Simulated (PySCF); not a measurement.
# C6H7FO: a tour of settings

Which settings matter for C6H7FO (`C=CC(=C)O/C=C\F`)?

The runs use PySCF 2.14.0, with density-fitted response routines of our own; the level of theory stands in each step. All values are computed, except where a source is named. Atoms are numbered from 0 throughout.

### 1 The molecule as given

15 atoms, charge 0, multiplicity 1; geometry from: GFN2-xTB.

Bonds of the start (Å): C0–C1 1.33, C1–C2 1.46, C2–C3 1.34, C2–O4 1.37, O4–C5 1.35, C5–C6 1.33, C6–F7 1.34, C0–H8 1.08, C0–H9 1.08, C1–H10 1.08, C3–H11 1.08, C3–H12 1.07, C5–H13 1.08, C6–H14 1.08.

### 2 NMR shieldings: PW91/pcSseg-1

Job settings and geometry (Å):

```
{"job": {"kind": "nmr", "xc": "PW91", "basis": "pcSseg-1", "pop": false, "scf": {"aux": "sto-3g", "max_cycle": 86}, "gauge": [2, 0, 0]}, "charge": 0, "multiplicity": 1}
C     -1.945226     1.596998    -0.367504
C     -1.843627     0.464150     0.315725
C     -0.607891    -0.302947     0.446183
C     -0.545462    -1.442515     1.139276
O      0.457947     0.287699    -0.180462
C      1.541703    -0.449602    -0.506246
C      2.717052     0.086613    -0.810369
F      2.953761     1.409493    -0.759795
H     -1.097266     2.023804    -0.875124
H     -2.875231     2.133555    -0.437094
H     -2.695651     0.040512     0.827702
H      0.365338    -1.995627     1.283394
H     -1.428631    -1.838839     1.602916
H      1.424297    -1.524378    -0.569674
H      3.574471    -0.480926    -1.130837
```

Level: common gauge origin PW91/pcSseg-1 NMR shielding, non-relativistic, gas phase.

Command:

```sh
$ OMP_NUM_THREADS=1 python probes_run.py task.json out
```

The driver reads the jobs from task.json and runs them one after another.

What it wrote:

```text
final grid: 127664 points
cycle   1  E = -414.1993605387  dE =  5.259e-01  |g| = 5.261e-01  |ddm| = 3.833e+00
cycle   2  E = -414.1673325804  dE =  3.203e-02  |g| = 6.828e-01  |ddm| = 1.011e+00
cycle   3  E = -414.2568121559  dE = -8.948e-02  |g| = 1.345e-01  |ddm| = 6.625e-01
cycle   4  E = -414.2598690964  dE = -3.057e-03  |g| = 6.034e-02  |ddm| = 1.564e-01
cycle   5  E = -414.2605415894  dE = -6.725e-04  |g| = 3.512e-02  |ddm| = 8.205e-02
cycle   6  E = -414.2608909054  dE = -3.493e-04  |g| = 6.365e-03  |ddm| = 3.458e-02
cycle   7  E = -414.2609017622  dE = -1.086e-05  |g| = 2.484e-03  |ddm| = 8.052e-03
cycle   8  E = -414.2609033624  dE = -1.600e-06  |g| = 8.461e-04  |ddm| = 2.831e-03
cycle   9  E = -414.2609035301  dE = -1.677e-07  |g| = 2.829e-04  |ddm| = 9.577e-04
cycle  10  E = -414.2609035487  dE = -1.859e-08  |g| = 1.099e-04  |ddm| = 3.394e-04
cycle  11  E = -414.2609035517  dE = -3.055e-09  |g| = 3.284e-05  |ddm| = 1.187e-04
cycle  12  E = -414.2609035520  dE = -2.623e-10  |g| = 1.052e-05  |ddm| = 3.891e-05
converged SCF energy = -414.2609035520

GIAO shielding tensors (ppm)
atom      isotropic    diamagn.    paramagn.     s11        s22        s33       span
  0 C      111.827     267.595    -155.768     32.339    140.965    162.178    129.839
  1 C      117.251     303.735    -186.484     81.109    100.434    170.209     89.100
  2 C      122.087     439.467    -317.380     67.951    126.356    171.955    104.004
  3 C      132.758     330.479    -197.721     65.139    159.632    173.503    108.363
  4 O      260.473     615.322    -354.849    195.665    244.710    341.044    145.378
  5 C      143.010     479.041    -336.032     99.656    140.642    188.732     89.076
  6 C      131.991     434.638    -302.647     85.978    139.438    170.557     84.580
  7 F      347.546     537.387    -189.841    312.581    315.833    414.224    101.643
  8 H       52.072     167.799    -115.726      7.753     51.832     96.633     88.880
  9 H      -13.786    -242.225     228.439    -57.377    -27.624     43.643    101.020
 10 H        0.202    -173.719     173.921    -48.020     -7.249     55.875    103.895
 11 H       51.241     145.194     -93.953     16.949     52.327     84.446     67.497
 12 H        4.270    -143.299     147.568    -32.387     -7.013     52.209     84.596
 13 H       49.324     108.098     -58.774     32.897     52.062     63.012     30.115
 14 H       37.291      48.396     -11.105     28.252     35.521     48.101     19.850
```

It took 20 s on 1 thread of Arm Neoverse N1, shared host.

The run ended normally, but its values are not to be used for the molecule: the fitting basis sto-3g is not made for Coulomb and exchange fitting here; a common gauge origin replaces GIAOs, so the shieldings depend on where the origin lies.

### 3 Indirect couplings: KT2/pcSseg-0

Same as in step 2 but for these lines:

```diff
@@ -1,2 +1,2 @@
-{"job": {"kind": "nmr", "xc": "PW91", "basis": "pcSseg-1", "pop": false, "scf": {"aux": "sto-3g", "max_cycle": 86}, "gauge": [2, 0, 0]}, "charge": 0, "multiplicity": 1}
+{"job": {"kind": "j", "xc": "KT2", "basis": "pcSseg-0", "scf": {"conv": 1e-07}}, "charge": 0, "multiplicity": 1}
 C     -1.945226     1.596998    -0.367504
```

Method: KT2/pcSseg-0 indirect spin-spin coupling, non-relativistic, gas phase.

What it wrote:

```text
final grid: 127664 points
cycle   1  E = -413.2934990092  dE =  1.077e+00  |g| = 7.204e-01  |ddm| = 4.106e+00
cycle   2  E = -413.0425119510  dE =  2.510e-01  |g| = 1.371e+00  |ddm| = 2.160e+00
cycle   3  E = -413.3865958315  dE = -3.441e-01  |g| = 2.020e-01  |ddm| = 1.472e+00
cycle   4  E = -413.3943717597  dE = -7.776e-03  |g| = 9.382e-02  |ddm| = 2.866e-01
cycle   5  E = -413.3964668120  dE = -2.095e-03  |g| = 3.732e-02  |ddm| = 1.477e-01
cycle   6  E = -413.3968708340  dE = -4.040e-04  |g| = 6.903e-03  |ddm| = 5.023e-02
cycle   7  E = -413.3968809961  dE = -1.016e-05  |g| = 3.508e-03  |ddm| = 1.122e-02
cycle   8  E = -413.3968844347  dE = -3.439e-06  |g| = 9.633e-04  |ddm| = 4.917e-03
cycle   9  E = -413.3968846607  dE = -2.260e-07  |g| = 2.480e-04  |ddm| = 1.306e-03
cycle  10  E = -413.3968846754  dE = -1.471e-08  |g| = 1.055e-04  |ddm| = 4.134e-04
converged SCF energy = -413.3968846754

Indirect spin-spin couplings (Hz)
  i      j    bonds     total        FC       PSO       DSO        SD
  0 C    1 C    1    151.539   159.895    -8.534     0.178         -
  0 C    2 C    2    -12.936   -13.043     0.115    -0.009         -
  0 C    3 C    3     11.889    11.387     0.595    -0.093         -
  0 C    4 O    3     -5.057    -5.025    -0.007    -0.025         -
  0 C    5 C    4     -0.277    -0.197    -0.024    -0.056         -
  0 C    7 F    6     -0.389    -0.118    -0.161    -0.032    -0.077
  0 C    8 H    1    178.165   176.964     0.428     0.773         -
  0 C    9 H    1    177.505   176.275     0.543     0.687         -
  0 C   10 H    2     -9.258    -7.386    -1.378    -0.493         -
  0 C   11 H    4     -0.434    -0.289     0.229    -0.374         -
  0 C   12 H    4     -1.846    -1.775     0.218    -0.289         -
  1 C    2 C    1    125.427   127.646    -2.521     0.303         -
  1 C    3 C    2      3.373     3.379     0.011    -0.018         -
  1 C    4 O    2    -22.144   -22.393     0.270    -0.021         -
  1 C    5 C    3      5.630     5.627     0.080    -0.076         -
  1 C    6 C    4     -0.513    -0.473     0.017    -0.057         -
  1 C    8 H    2    -11.239    -9.264    -1.577    -0.399         -
  1 C    9 H    2     -6.998    -5.132    -1.405    -0.461         -
  1 C   10 H    1    177.182   175.468     0.717     0.998         -
  1 C   11 H    3     10.805    11.134     0.119    -0.448         -
  1 C   12 H    3      6.392     6.426    -0.123     0.090         -
  1 C   13 H    4     -0.619    -0.478     0.094    -0.234         -
  1 C   14 H    5      0.195     0.369     0.088    -0.262         -
  2 C    3 C    1    156.669   163.880    -7.464     0.253         -
  2 C    4 O    1     33.546    30.521     3.215    -0.190         -
  2 C    5 C    2     -3.455    -3.050    -0.395    -0.010         -
  2 C    6 C    3      7.273     7.162     0.187    -0.076         -
  2 C    7 F    4     -1.209    -0.567     0.076    -0.209    -0.508
  2 C    8 H    3     10.483    10.566    -0.144     0.061         -
  2 C    9 H    3     14.633    14.931     0.104    -0.402         -
  2 C   10 H    2      6.954     7.414    -0.424    -0.037         -
  2 C   11 H    2    -10.782    -9.097    -1.394    -0.291         -
  2 C   12 H    2      0.120     1.717    -1.345    -0.252         -
  2 C   13 H    3      4.088     4.244    -0.297     0.141         -
  2 C   14 H    4      0.797     1.025     0.096    -0.325         -
  3 C    4 O    2      2.819     0.578     2.225     0.017         -
  3 C    5 C    3      6.979     7.052    -0.100     0.026         -
  3 C    6 C    4      0.233     0.316    -0.039    -0.044         -
  3 C    7 F    5      1.789     1.736     0.345    -0.190    -0.102
  3 C    8 H    4     -3.259    -3.132     0.210    -0.337         -
  3 C    9 H    4     -2.708    -2.627     0.256    -0.337         -
  3 C   10 H    3      2.423     2.537    -0.158     0.045         -
  3 C   11 H    1    173.752   171.913     0.998     0.840         -
  3 C   12 H    1    183.248   181.573     0.874     0.801         -
  3 C   14 H    5     -0.603    -0.462     0.044    -0.185         -
  4 O    5 C    1     29.299    26.603     2.875    -0.179         -
  4 O    6 C    2    -14.863   -15.841     0.979    -0.002         -
  4 O    7 F    3     -0.742    -1.903     5.711    -0.060    -4.490
  4 O    8 H    4      0.314     0.524     0.066    -0.276         -
  4 O   10 H    3     -7.492    -7.791     0.066     0.233         -
  4 O   11 H    3     -2.009    -2.495     0.477     0.009         -
  4 O   12 H    3     -3.628    -4.396     0.506     0.262         -
  4 O   13 H    2     -1.081    -1.250     0.054     0.116         -
  4 O   14 H    3     -6.700    -7.172     0.211     0.260         -
  5 C    6 C    1    192.626   199.515    -7.184     0.295         -
  5 C    7 F    2     40.367    56.668   -30.369    -0.136    14.204
  5 C    9 H    5     -0.251    -0.055     0.097    -0.293         -
  5 C   10 H    4      1.383     1.601     0.129    -0.346         -
  5 C   11 H    4      0.302     0.071    -0.150     0.380         -
  5 C   13 H    1    186.201   184.463     0.488     1.249         -
  5 C   14 H    2     20.284    21.383    -0.764    -0.335         -
  6 C    7 F    1   -442.256  -439.225    -3.943     0.959    -0.047
  6 C   11 H    5     -0.674    -0.713     0.054    -0.016         -
  6 C   12 H    5     -0.852    -0.687     0.109    -0.275         -
  6 C   13 H    2     12.096    13.244    -0.927    -0.221         -
  6 C   14 H    1    215.394   214.126     0.139     1.130         -
  7 F    8 H    7      0.195     0.046    -0.327     0.518    -0.042
  7 F    9 H    7     -0.384     0.045     0.094    -0.482    -0.041
  7 F   10 H    6     -0.613    -0.052     0.326    -0.804    -0.083
  7 F   12 H    6     -1.174    -0.556     0.567    -0.905    -0.279
  7 F   13 H    3     12.490    21.565    -6.778    -2.089    -0.209
  7 F   14 H    2     82.615    81.090     5.415    -1.399    -2.490
  8 H    9 H    2     -5.914    -4.273     1.549    -3.190         -
  8 H   10 H    3     10.961    13.311     0.752    -3.102         -
  8 H   11 H    5      0.173     0.920     0.460    -1.207         -
  8 H   13 H    6     -0.533     0.022     0.320    -0.875         -
  8 H   14 H    7     -0.498    -0.024     0.227    -0.701         -
  9 H   10 H    3      8.056     8.801    -0.158    -0.587         -
  9 H   11 H    5      0.762     1.560     0.549    -1.347         -
  9 H   12 H    5      0.574     1.096     0.354    -0.876         -
  9 H   13 H    6     -0.630     0.032     0.435    -1.097         -
  9 H   14 H    7     -0.590    -0.030     0.337    -0.897         -
 10 H   11 H    4     -1.224    -0.231     0.582    -1.575         -
 10 H   12 H    4      0.222    -0.658    -0.764     1.643         -
 10 H   13 H    5     -0.618    -0.065     0.441    -0.995         -
 10 H   14 H    6     -0.396     0.214     0.406    -1.016         -
 11 H   12 H    2     -8.283    -6.826     1.610    -3.067         -
 11 H   13 H    5      0.816    -0.736    -1.151     2.702         -
 11 H   14 H    6      0.202     0.317     0.055    -0.170         -
 12 H   13 H    5     -0.883    -0.364     0.346    -0.865         -
 12 H   14 H    6     -0.291     0.299     0.382    -0.972         -
 13 H   14 H    3      2.154     2.431    -0.058    -0.219         -
```

It took 18 s on 1 thread of Arm Neoverse N1, shared host.

This basis has no tight s functions, so the Fermi-contact terms are rough.

Beyond four bonds or across contacts, the largest of 1 Hz or more: C3–F7 1.8 Hz, F7–H12 -1.2 Hz.

A choice of the couplings up to four bonds, sorted by the number of bonds; isotopes 13C, 19F, 1H, 17O:

| pair | bonds | J (Hz) | Fermi contact (Hz) | dihedral (°) |
| --- | --- | --- | --- | --- |
| C6–F7 | 1 | -442.3 | -439.2 | – |
| C6–H14 | 1 | 215.4 | 214.1 | – |
| C5–C6 | 1 | 192.6 | 199.5 | – |
| C5–H13 | 1 | 186.2 | 184.5 | – |
| C3–H12 | 1 | 183.2 | 181.6 | – |
| C0–H8 | 1 | 178.2 | 177.0 | – |
| C0–H9 | 1 | 177.5 | 176.3 | – |
| C1–H10 | 1 | 177.2 | 175.5 | – |
| C3–H11 | 1 | 173.8 | 171.9 | – |
| F7–H14 | 2 | 82.6 | 81.1 | – |
| C5–F7 | 2 | 40.4 | 56.7 | – |
| C1–O4 | 2 | -22.1 | -22.4 | – |
| C5–H14 | 2 | 20.3 | 21.4 | – |
| O4–C6 | 2 | -14.9 | -15.8 | – |
| C0–C2 | 2 | -12.9 | -13.0 | – |
| C6–H13 | 2 | 12.1 | 13.2 | – |
| C1–H8 | 2 | -11.2 | -9.3 | – |
| C2–H11 | 2 | -10.8 | -9.1 | – |
| C2–H9 | 3 | 14.6 | 14.9 | -180 |
| F7–H13 | 3 | 12.5 | 21.6 | -180 |
| C0–C3 | 3 | 11.9 | 11.4 | -180 |
| H8–H10 | 3 | 11.0 | 13.3 | 180 |
| C1–H11 | 3 | 10.8 | 11.1 | -177 |
| C2–H8 | 3 | 10.5 | 10.6 | 0 |
| H9–H10 | 3 | 8.1 | 8.8 | 0 |
| O4–H10 | 3 | -7.5 | -7.8 | -178 |
| C2–C6 | 3 | 7.3 | 7.2 | -163 |
| C3–H8 | 4 | -3.3 | -3.1 | – |
| C3–H9 | 4 | -2.7 | -2.6 | – |
| C0–H12 | 4 | -1.8 | -1.8 | – |
| C5–H10 | 4 | 1.4 | 1.6 | – |
| H10–H11 | 4 | -1.2 | -0.2 | – |
| C2–F7 | 4 | -1.2 | -0.6 | – |

The spin-dipole term was solved for some atoms only; pairs without it lack that part.

The response was solved for the nuclei of C, F, H alone, so couplings that need other nuclei can be missing.

Quadrupole couplings from the field gradients of the same density:

| atom | isotope | eQq/h (MHz) | η |
| --- | --- | --- | --- |
| O4 | 17O | -12.3 | 0.50 |

### 4 NMR shieldings: BLYP/6-311+G(2d,p)

Same as in step 3 but for these lines:

```diff
@@ -1,2 +1,2 @@
-{"job": {"kind": "j", "xc": "KT2", "basis": "pcSseg-0", "scf": {"conv": 1e-07}}, "charge": 0, "multiplicity": 1}
+{"job": {"kind": "nmr", "xc": "BLYP", "basis": "6-311+G(2d,p)", "pop": false, "scf": {"conv": 1e-15, "max_cycle": 63}}, "charge": 0, "multiplicity": 1}
 C     -1.945226     1.596998    -0.367504
```

Method: GIAO BLYP/6-311+G(2d,p) NMR shielding, non-relativistic, gas phase.

What it wrote:

```text
final grid: 127664 points
cycle   1  E = -407.7038064612  dE =  1.038e+00  |g| = 8.306e-01  |ddm| = 4.396e+00
cycle   2  E = -407.4001296403  dE =  3.037e-01  |g| = 1.516e+00  |ddm| = 1.047e+01
cycle   3  E = -407.8177011859  dE = -4.176e-01  |g| = 3.241e-01  |ddm| = 8.941e+00
cycle   4  E = -407.8364552907  dE = -1.875e-02  |g| = 1.229e-01  |ddm| = 4.790e-01
cycle   5  E = -407.8389642283  dE = -2.509e-03  |g| = 6.585e-02  |ddm| = 1.710e-01
cycle   6  E = -407.8401030751  dE = -1.139e-03  |g| = 1.343e-02  |ddm| = 1.228e-01
cycle   7  E = -407.8401368377  dE = -3.376e-05  |g| = 6.719e-03  |ddm| = 2.147e-02
cycle   8  E = -407.8401491913  dE = -1.235e-05  |g| = 1.698e-03  |ddm| = 1.013e-02
cycle   9  E = -407.8401498701  dE = -6.788e-07  |g| = 5.613e-04  |ddm| = 4.210e-03
cycle  10  E = -407.8401499311  dE = -6.102e-08  |g| = 2.120e-04  |ddm| = 1.672e-03
cycle  11  E = -407.8401499401  dE = -8.978e-09  |g| = 6.321e-05  |ddm| = 2.866e-04
cycle  12  E = -407.8401499409  dE = -7.651e-10  |g| = 3.539e-05  |ddm| = 2.543e-04
cycle  13  E = -407.8401499411  dE = -2.685e-10  |g| = 9.087e-06  |ddm| = 7.677e-05
cycle  14  E = -407.8401499412  dE = -1.819e-11  |g| = 2.054e-06  |ddm| = 2.975e-05
cycle  15  E = -407.8401499412  dE =  1.251e-12  |g| = 2.846e-06  |ddm| = 5.089e-06
cycle  16  E = -407.8401499412  dE = -2.046e-12  |g| = 7.628e-07  |ddm| = 4.394e-06
cycle  17  E = -407.8401499412  dE = -6.821e-13  |g| = 2.487e-07  |ddm| = 1.055e-06
cycle  18  E = -407.8401499412  dE =  1.364e-12  |g| = 1.068e-07  |ddm| = 4.453e-07
cycle  19  E = -407.8401499412  dE =  0.000e+00  |g| = 4.743e-08  |ddm| = 2.264e-07
cycle  20  E = -407.8401499412  dE =  3.411e-13  |g| = 2.282e-08  |ddm| = 6.807e-08
cycle  21  E = -407.8401499412  dE = -1.137e-13  |g| = 1.848e-08  |ddm| = 5.936e-08
cycle  22  E = -407.8401499412  dE = -1.137e-12  |g| = 1.314e-08  |ddm| = 3.507e-08
cycle  23  E = -407.8401499412  dE =  1.137e-13  |g| = 6.480e-09  |ddm| = 1.661e-08
cycle  24  E = -407.8401499412  dE =  3.411e-13  |g| = 1.918e-08  |ddm| = 2.534e-08
cycle  25  E = -407.8401499412  dE =  4.547e-13  |g| = 1.065e-08  |ddm| = 1.331e-08
cycle  26  E = -407.8401499412  dE = -1.023e-12  |g| = 8.731e-09  |ddm| = 1.359e-08
cycle  27  E = -407.8401499412  dE =  1.933e-12  |g| = 1.391e-08  |ddm| = 2.567e-08
cycle  28  E = -407.8401499412  dE = -1.819e-12  |g| = 1.108e-08  |ddm| = 2.653e-08
cycle  29  E = -407.8401499412  dE = -1.137e-13  |g| = 8.466e-09  |ddm| = 8.902e-09
cycle  30  E = -407.8401499412  dE = -1.137e-13  |g| = 9.446e-09  |ddm| = 5.665e-09
cycle  31  E = -407.8401499412  dE =  5.684e-13  |g| = 4.545e-09  |ddm| = 8.136e-09
cycle  32  E = -407.8401499412  dE =  5.684e-13  |g| = 3.073e-09  |ddm| = 3.356e-09
cycle  33  E = -407.8401499412  dE = -1.705e-12  |g| = 7.094e-09  |ddm| = 8.977e-09
cycle  34  E = -407.8401499412  dE =  1.251e-12  |g| = 7.589e-09  |ddm| = 2.239e-09
cycle  35  E = -407.8401499412  dE = -6.821e-13  |g| = 6.201e-09  |ddm| = 3.601e-09
cycle  36  E = -407.8401499412  dE =  3.411e-13  |g| = 4.635e-09  |ddm| = 8.969e-09
cycle  37  E = -407.8401499412  dE =  1.705e-12  |g| = 3.308e-09  |ddm| = 5.232e-09
cycle  38  E = -407.8401499412  dE = -9.095e-13  |g| = 4.080e-09  |ddm| = 3.612e-09
cycle  39  E = -407.8401499412  dE = -4.547e-13  |g| = 5.391e-09  |ddm| = 2.747e-09
cycle  40  E = -407.8401499412  dE =  1.137e-12  |g| = 4.471e-09  |ddm| = 1.550e-09
cycle  41  E = -407.8401499412  dE = -1.364e-12  |g| = 3.185e-09  |ddm| = 2.131e-09
cycle  42  E = -407.8401499412  dE =  9.095e-13  |g| = 1.627e-09  |ddm| = 4.496e-09
cycle  43  E = -407.8401499412  dE = -9.095e-13  |g| = 3.441e-09  |ddm| = 3.527e-09
cycle  44  E = -407.8401499412  dE =  6.821e-13  |g| = 4.379e-09  |ddm| = 1.458e-09
cycle  45  E = -407.8401499412  dE = -1.251e-12  |g| = 3.570e-09  |ddm| = 2.515e-09
cycle  46  E = -407.8401499412  dE =  6.821e-13  |g| = 2.021e-09  |ddm| = 3.197e-09
cycle  47  E = -407.8401499412  dE = -1.705e-12  |g| = 1.273e-09  |ddm| = 2.738e-09
cycle  48  E = -407.8401499412  dE =  2.728e-12  |g| = 2.339e-09  |ddm| = 2.483e-09
cycle  49  E = -407.8401499412  dE = -1.592e-12  |g| = 3.020e-09  |ddm| = 1.683e-09
cycle  50  E = -407.8401499412  dE =  6.821e-13  |g| = 2.967e-09  |ddm| = 7.465e-10
cycle  51  E = -407.8401499412  dE =  0.000e+00  |g| = 1.637e-09  |ddm| = 1.977e-09
converged SCF energy = -407.8401499412

GIAO shielding tensors (ppm)
atom      isotropic    diamagn.    paramagn.     s11        s22        s33       span
  0 C       63.813     256.951    -193.138    -39.371     59.366    171.445    210.816
  1 C       43.164     253.239    -210.076    -64.313     59.607    134.196    198.509
  2 C       15.226     246.921    -231.695    -83.954     34.626     95.005    178.958
  3 C       91.018     256.636    -165.619     16.198     97.270    159.585    143.387
  4 O      156.785     413.777    -256.992     67.799    113.204    289.353    221.554
  5 C       50.254     257.965    -207.711    -33.637     82.045    102.353    135.990
  6 C       35.837     249.428    -213.591    -37.758     67.104     78.166    115.924
  7 F      315.221     483.967    -168.746    234.427    272.602    438.634    204.207
  8 H       26.069      33.761      -7.692     23.722     24.641     29.845      6.123
  9 H       26.807      29.133      -2.326     24.966     26.274     29.180      4.214
 10 H       25.533      29.958      -4.425     23.019     24.193     29.388      6.369
 11 H       27.763      32.742      -4.979     25.644     26.143     31.503      5.859
 12 H       27.781      31.923      -4.142     26.185     26.984     30.174      3.988
 13 H       25.852      33.206      -7.354     23.650     24.079     29.829      6.179
 14 H       25.406      29.539      -4.132     22.999     24.437     28.784      5.785
```

Run time: 4 min. Hardware: 1 thread of Arm Neoverse N1, shared host; peak memory 0.82 GiB.

Despite a needlessly tight threshold, the SCF converged in 51 cycles.

Shifts follow as δ = σ(reference) − σ, with reference shieldings (ppm) from runs at the same level and on the same kind of geometry: 1H TMS 32.14, 13C TMS 181.0, 19F CFCl3 136.5, 17O H2O 324.2. The references are single molecules in the gas phase, so shifts against H2O, NH3, PH3, H3PO4 or CFCl3 are not on the usual liquid scales and can be off by tens of ppm.

| atoms | environment | σ (ppm) | δ (ppm) |
| --- | --- | --- | --- |
| C2 | alkene carbon bearing oxygen | 15.2 | 165.7 |
| C6 | β carbon of an enol-ether or enamine type C=C bonded to F | 35.8 | 145.1 |
| C1 | alkene CH | 43.2 | 137.8 |
| C5 | alkene carbon bearing oxygen | 50.3 | 130.7 |
| C0 | terminal =CH2 carbon | 63.8 | 117.2 |
| C3 | β carbon of an enol-ether or enamine type C=C | 91.0 | 89.9 |
| H14 | hydrogen on a β carbon of an enol-ether or enamine type C=C bonded to F | 25.41 | 6.73 |
| H10 | hydrogen on an alkene CH | 25.53 | 6.61 |
| H13 | hydrogen on an alkene carbon bearing oxygen | 25.85 | 6.29 |
| H8 | hydrogen on a terminal =CH2 carbon | 26.07 | 6.07 |
| H9 | hydrogen on a terminal =CH2 carbon | 26.81 | 5.33 |
| H11 | hydrogen on a β carbon of an enol-ether or enamine type C=C | 27.76 | 4.38 |
| H12 | hydrogen on a β carbon of an enol-ether or enamine type C=C | 27.78 | 4.36 |
| O4 | ether oxygen | 156.8 | 167.4 |
| F7 | vinylic fluorine | 315.2 | -178.7 |

(Part 1 of 2 ends here.)
